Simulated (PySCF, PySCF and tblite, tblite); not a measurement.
# C₄H₉FGe: a path driven as ring inversion, and NMR exchange

How fast is ring inversion in C₄H₉FGe (`[CH3][Ge]1([F])[CH2]C[CH2]1`), and when do the exchanging lines merge?

Computed with tblite 0.8.0 (tight binding) and PySCF 2.14.0 (DFT, with response routines of our own); each step states its level. Atoms count from 0 throughout.

## 1. The molecule as given

15 atoms, charge 0, multiplicity 1; geometry from: force field or distance geometry start.

Bonds of the start (Å): C0–Ge1 1.95, C0–H6 1.10, C0–H7 1.11, C0–H8 1.11, C3–C4 1.54, C3–H10 1.10, C3–H9 1.11, C4–C5 1.52, C4–H11 1.11, C4–H12 1.11, C5–H13 1.11, C5–H14 1.11, Ge1–C3 1.93, Ge1–C5 1.94, Ge1–F2 1.77.

## 2. GFN2-xTB relaxation, start minimum

What the job is given:

```
{"job": {"xc": "GFN2-xTB", "basis": "xTB", "kind": "relax"}, "charge": 0, "multiplicity": 1}
C      2.208000     0.485600     0.096400
Ge     0.643800    -0.677300     0.149200
F      0.938000    -2.393500     0.456800
C     -0.699300    -0.301500    -1.185900
C     -1.722900     0.230100    -0.169600
C     -0.885600     0.051100     1.085200
H      2.878500     0.162500    -0.720000
H      2.740600     0.448200     1.072200
H      1.872800     1.526200    -0.094000
H     -1.051500    -1.239300    -1.671300
H     -0.361600     0.466800    -1.895500
H     -2.644200    -0.396600    -0.149700
H     -1.958900     1.303700    -0.356100
H     -0.633200     1.019900     1.570400
H     -1.329000    -0.678000     1.790000
```

Started as:

```bash
$ OMP_NUM_THREADS=1 python ens_run.py task.json out
```

The driver reads the study from task.json and runs its stages one after another.

Log:

```text
step      E/eV     max force
  0    -538.71419    2.465
  1    -538.89330    0.721
  2    -538.96929    0.809
  3    -539.04299    0.677
  4    -539.10532    0.514
  5    -539.13967    0.468
  6    -539.15682    0.327
  7    -539.16658    0.191
  8    -539.17257    0.201
  9    -539.17735    0.185
 10    -539.18175    0.176
 11    -539.18623    0.153
 12    -539.19104    0.164
 13    -539.19633    0.187
 14    -539.20177    0.170
 15    -539.20653    0.134
 16    -539.21040    0.149
 17    -539.21409    0.144
 18    -539.21859    0.261
 19    -539.22426    0.333
 20    -539.22991    0.303
 21    -539.23413    0.185
 22    -539.23744    0.166
 23    -539.24043    0.204
 24    -539.24309    0.196
 25    -539.24542    0.149
 26    -539.24740    0.105
 27    -539.24941    0.117
 28    -539.25180    0.168
 29    -539.25430    0.159
 30    -539.25628    0.132
 31    -539.25780    0.093
 32    -539.25966    0.149
 33    -539.26254    0.230
 34    -539.26601    0.226
 35    -539.26865    0.118
 36    -539.26982    0.071
 37    -539.27018    0.052
 38    -539.27046    0.063
 39    -539.27075    0.048
 40    -539.27093    0.032
 41    -539.27104    0.026
 42    -539.27111    0.025
 43    -539.27120    0.022
 44    -539.27127    0.024
 45    -539.27134    0.028
 46    -539.27142    0.028
 47    -539.27155    0.029
 48    -539.27178    0.042
 49    -539.27218    0.054
 50    -539.27285    0.083
 51    -539.27367    0.099
 52    -539.27443    0.072
 53    -539.27517    0.068
 54    -539.27602    0.089
 55    -539.27724    0.124
 56    -539.27896    0.165
 57    -539.28075    0.135
 58    -539.28217    0.079
 59    -539.28309    0.079
 60    -539.28286    0.112
 61    -539.28395    0.068
 62    -539.28416    0.032
 63    -539.28432    0.015
 64    -539.28435    0.019
 65    -539.28439    0.016
 66    -539.28443    0.010
 67    -539.28445    0.010
 68    -539.28448    0.009
 69    -539.28449    0.007
 70    -539.28450    0.007
 71    -539.28450    0.004
 72    -539.28450    0.002
```

Gain 0.570 eV; displacement 0.32 Å root mean square.

## 3. Relaxed scan, ring torsion 0 driven

What the job is given:

```
{"job": {"xc": "GFN2-xTB", "basis": "xTB", "coordinate": [["t", [5, 1, 3, 4], 1.0]], "kind": "drive"}, "charge": 0, "multiplicity": 1}
C      2.393287     0.539853     0.102908
Ge     0.662072    -0.471725     0.126170
F      1.204414    -2.157179     0.438812
C     -0.831588    -0.395933    -1.231374
C     -1.705966     0.323368    -0.188491
C     -1.020282    -0.016949     1.147018
H      3.030672     0.144271    -0.681516
H      2.891805     0.421280     1.059736
H      2.201834     1.591279    -0.079737
H     -1.204694    -1.394908    -1.449133
H     -0.717880     0.140157    -2.169514
H     -2.748722     0.008413    -0.221131
H     -1.673051     1.399905    -0.357445
H     -1.039930     0.785207     1.879552
H     -1.446383    -0.909048     1.602231
```

Log:

```text
point  coordinate     E/eV
  0      7.900     -539.27152
  1      0.200     -539.25735
  2     -7.600     -539.25835
  3    -14.900     -539.26469
```

The highest point is number 1, 0.3 kcal/mol above the first.

## 4. Nudged elastic band, leg 1

The job, as its differences from that of step 3:

```diff
@@ -1,2 +1,2 @@
-{"job": {"xc": "GFN2-xTB", "basis": "xTB", "coordinate": [["t", [5, 1, 3, 4], 1.0]], "kind": "drive"}, "charge": 0, "multiplicity": 1}
+{"job": {"xc": "GFN2-xTB", "basis": "xTB", "kind": "neb"}, "charge": 0, "multiplicity": 1}
 C      2.393287     0.539853     0.102908
```

Log:

```text
image   E - E0 / eV
  0       0.0000
  1       0.0133
  2       0.0254
  3       0.0281
  4       0.0276
  5       0.0252
  6       0.0187
```

The highest point is number 3, 0.6 kcal/mol above the first.

## 5. Saddle search, leg 1

What the job is given:

```
{"job": {"xc": "GFN2-xTB", "basis": "xTB", "kind": "saddle"}, "charge": 0, "multiplicity": 1}
C      2.462069     0.433643     0.129252
Ge     0.651396    -0.426408     0.116368
F      1.045341    -2.146160     0.419192
C     -0.804111    -0.260325    -1.267019
C     -1.816038     0.126226    -0.164090
C     -0.991744     0.126048     1.142559
H      3.077661    -0.010450    -0.646906
H      2.932979     0.267364     1.092865
H      2.357299     1.497390    -0.052170
H     -1.074550    -1.170782    -1.796585
H     -0.657017     0.527489    -2.000557
H     -2.624911    -0.598399    -0.111237
H     -2.255670     1.105444    -0.352341
H     -0.938366     1.107259     1.608290
H     -1.364340    -0.578339     1.882379
```

Log:

```text
step      E/eV     max force
  0    -539.25643   0.0493
  1    -539.25704   0.0354
  2    -539.25708   0.0185
  3    -539.25709   0.0014
lowest wavenumbers (cm-1): -86.5 83.9 99.2 114.9 151.7 163.8
```

Point group Cs; 1 imaginary mode, 86i cm⁻¹, carried by C4, H11, H12. Steps downhill from it reached both ends.

## 6. Shieldings, start: PBE0/pcSseg-1

What the job is given:

```
{"job": {"kind": "nmr", "xc": "PBE0", "basis": "pcSseg-1", "pop": false}, "charge": 0, "multiplicity": 1}
C      2.393287     0.539853     0.102908
Ge     0.662072    -0.471725     0.126170
F      1.204414    -2.157179     0.438812
C     -0.831588    -0.395933    -1.231374
C     -1.705966     0.323368    -0.188491
C     -1.020282    -0.016949     1.147018
H      3.030672     0.144271    -0.681516
H      2.891805     0.421280     1.059736
H      2.201834     1.591279    -0.079737
H     -1.204694    -1.394908    -1.449133
H     -0.717880     0.140157    -2.169514
H     -2.748722     0.008413    -0.221131
H     -1.673051     1.399905    -0.357445
H     -1.039930     0.785207     1.879552
H     -1.446383    -0.909048     1.602231
```

Log:

```text
coarse grid: 55688 points
cycle   1  E = -2333.7720383744  dE = -3.272e-01  |g| = 1.115e+00  |ddm| = 3.485e+00
cycle   2  E = -2333.6006803528  dE =  1.714e-01  |g| = 1.522e+00  |ddm| = 1.679e+00
cycle   3  E = -2333.9095139133  dE = -3.088e-01  |g| = 2.192e-01  |ddm| = 1.174e+00
cycle   4  E = -2333.9162579186  dE = -6.744e-03  |g| = 7.555e-02  |ddm| = 1.928e-01
cycle   5  E = -2333.9171820802  dE = -9.242e-04  |g| = 9.302e-03  |ddm| = 6.095e-02
cycle   6  E = -2333.9172013552  dE = -1.928e-05  |g| = 4.320e-03  |ddm| = 1.343e-02
cycle   7  E = -2333.9172062227  dE = -4.867e-06  |g| = 7.117e-04  |ddm| = 4.078e-03
final grid: 117824 points
cycle   8  E = -2333.9171957394  dE = -1.094e-08  |g| = 8.789e-04  |ddm| = 2.132e-03
cycle   9  E = -2333.9171956147  dE =  1.247e-07  |g| = 1.211e-03  |ddm| = 1.913e-03
cycle  10  E = -2333.9171959171  dE = -3.024e-07  |g| = 9.981e-05  |ddm| = 1.004e-03
cycle  11  E = -2333.9171959192  dE = -2.116e-09  |g| = 3.342e-05  |ddm| = 1.116e-04
cycle  12  E = -2333.9171959193  dE = -1.355e-10  |g| = 2.638e-06  |ddm| = 2.075e-05
converged SCF energy = -2333.9171959193

GIAO shielding tensors (ppm)
atom      isotropic    diamagn.    paramagn.     s11        s22        s33       span
  0 C      179.637     253.153     -73.516    167.643    176.453    194.816     27.174
  1 Ge    1165.382    2754.053   -1588.671   1074.492   1121.626   1300.027    225.535
  2 F      340.216     476.744    -136.529    301.665    358.416    360.566     58.901
  3 C      145.448     253.619    -108.171     94.311    164.246    177.785     83.474
  4 C      165.772     250.265     -84.493    151.854    171.921    173.540     21.686
  5 C      145.455     253.610    -108.155     94.349    164.256    177.762     83.413
  6 H       30.676      28.983       1.693     26.097     27.905     38.025     11.928
  7 H       30.675      28.987       1.688     26.096     27.907     38.024     11.928
  8 H       31.100      30.966       0.134     26.190     28.660     38.451     12.261
  9 H       28.960      31.101      -2.140     25.182     27.504     34.194      9.012
 10 H       29.400      31.234      -1.834     24.510     27.137     36.551     12.041
 11 H       29.628      29.789      -0.161     24.932     26.849     37.104     12.172
 12 H       29.841      31.596      -1.755     26.318     27.740     35.466      9.148
 13 H       29.400      31.237      -1.836     24.511     27.138     36.553     12.042
 14 H       28.962      31.103      -2.141     25.185     27.507     34.194      9.009
```

Wall time 38 s (1 thread of AMD EPYC, shared host).

In short: HOMO -7.77 eV, LUMO 0.70 eV; dipole 2.68 D.

[end of part 1 of 2]
